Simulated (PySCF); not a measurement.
# CH8B2GeO: the cost of one run

Programs: PySCF 2.14.0, with density-fitted response routines of our own. Each step states its level of theory. These are calculated values for one molecule in the gas phase, unless marked as measured. Atoms are numbered from 0 throughout.

## (1) Starting geometry

13 atoms, charge 0, multiplicity 1; geometry from: GFN2-xTB. The atoms were then displaced at random by about 0.01 Å, so the start is not that level's minimum.

Bonds of the start (Å): B0–C1 1.55, C1–B2 1.59, B2–O3 1.38, O3–Ge4 1.73, B0–H5 1.14, B0–H6 1.19, C1–H7 1.08, C1–H8 1.08, B2–H9 1.17, Ge4–H10 1.48, Ge4–H11 1.49, Ge4–H12 1.49.

## (2) Optimising the geometry at PBE0-D3(BJ)/def2-SVP

The job: settings as JSON, then the geometry in Å.

```
{"job": {"xc": "PBE0", "basis": "def2-SVP", "d3": "d3bj", "grid": 1, "shake": 0.01, "kind": "geom"}, "charge": 0, "multiplicity": 1}
B     -1.772150    -0.051780     1.093470
C     -1.317180     0.070550    -0.386780
B     -0.104180     1.101370    -0.337540
O      1.183690     0.719020    -0.042720
Ge     2.093790    -0.673280     0.418620
H     -1.302790    -0.801500     1.811700
H     -2.592080     0.709020     1.503950
H     -2.054280     0.465000    -1.067230
H     -0.933150    -0.868260    -0.747030
H     -0.251780     2.249040    -0.526130
H      3.106750    -0.782630    -0.655360
H      1.274950    -1.912390     0.565460
H      2.674240    -0.241050     1.723490
```

Command:

```bash
OMP_NUM_THREADS=1 python probes_run.py task.json out
```

One launch serves the whole session: the jobs run in the order shown.

Q: Estimate the wall time and peak memory of this first job on 1 thread of Arm Neoverse V2, shared host.

About 57 s, with a peak of 0.54 GiB.
